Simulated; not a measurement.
# TiSi8Mo3: the cost of one run

Program: an electronic-structure code. Level of theory: DFT PBE, scalar-relativistic, plane waves, PAW. These are calculated values, not measurements.

**1. The starting structure**

The structure is tetragonal, space group P4/mmm (No. 123). Conventional cell: a = 4.781 Å, b = 4.781 Å, c = 8.304 Å, α = 90.00°, β = 90.00°, γ = 90.00°. Ti (site symmetry 4/mmm) is surrounded by 10 Si at 2.76 to 2.77 Å. Si (site symmetry 2mm) is surrounded by 5 Si at 2.76 to 2.77 Å and 2 Ti at 2.76 Å and 3 Mo at 2.76 to 2.77 Å. Around Si (site symmetry 4mm) lie 5 Si at 2.76 to 2.77 Å and 5 Mo at 2.76 to 2.77 Å. Si (site symmetry 4mm) is surrounded by 5 Si at 2.76 to 2.77 Å and 4 Mo at 2.76 Å and 1 Ti at 2.77 Å. Mo (site symmetry mmm) is surrounded by 10 Si at 2.76 to 2.77 Å. Around Mo (site symmetry 4/mmm) lie 10 Si at 2.76 to 2.77 Å.

Structure file:

```
Ti Si Mo
1.0
     4.78077    0.00000    0.00000
     0.00000    4.78077    0.00000
     0.00000    0.00000    8.30444
Ti Si Mo
1 8 3
Direct
  0.50000 0.50000 0.50000
  0.00000 0.50000 0.33300
  0.00000 0.00000 0.83300
  0.50000 0.50000 0.83300
  0.50000 0.00000 0.33300
  0.00000 0.50000 0.66700
  0.00000 0.00000 0.16700
  0.50000 0.50000 0.16700
  0.50000 0.00000 0.66700
  0.00000 0.50000 0.00000
  0.00000 0.00000 0.50000
  0.50000 0.00000 0.00000
```

The start is an ordering of an alloy on its end members' structure types: elements ordered on the sites of the Si2Mo type, Ti/Mo on Mo (P4/mmm, No. 123).

**2. The guess as it stands, on a coarse mesh**

input.yaml reads:

```yaml
crystal:
  lattice:
    - [4.78076776, 0.0, 0.0]
    - [0.0, 4.78076776, 0.0]
    - [0.0, 0.0, 8.30444214]
  atoms:
    - { symbol: Ti, position: [0.5, 0.5, 0.5] }
    - { symbol: Si, position: [0.0, 0.5, 0.333] }
    - { symbol: Si, position: [0.0, 0.0, 0.833] }
    - { symbol: Si, position: [0.5, 0.5, 0.833] }
    - { symbol: Si, position: [0.5, 0.0, 0.333] }
    - { symbol: Si, position: [0.0, 0.5, 0.667] }
    - { symbol: Si, position: [0.0, 0.0, 0.167] }
    - { symbol: Si, position: [0.5, 0.5, 0.167] }
    - { symbol: Si, position: [0.5, 0.0, 0.667] }
    - { symbol: Mo, position: [0.0, 0.5, 0.0] }
    - { symbol: Mo, position: [0.0, 0.0, 0.5] }
    - { symbol: Mo, position: [0.5, 0.0, 0.0] }
basis:
  ecutwfc: 420
kpoints:
  mp_grid: { grid: [4, 4, 2] }
hamiltonian:
  xc: pbe
scf:
  occupations: { method: gaussian, width: 0.1 }
  lower_state_search: "off"
output:
  forces: true
  stress: true
  eigenvalues: true
```

Command:

```sh
$ dft run input.yaml --threads 1 --pin off --max-ram 2560MiB --backend cpu --events-out ev --progress --plain --runs-dir out
```

Q: Estimate wall time and peak memory on 1 thread of AMD EPYC (Zen 3), shared host.

About 15 s, with a peak of 0.49 GiB.
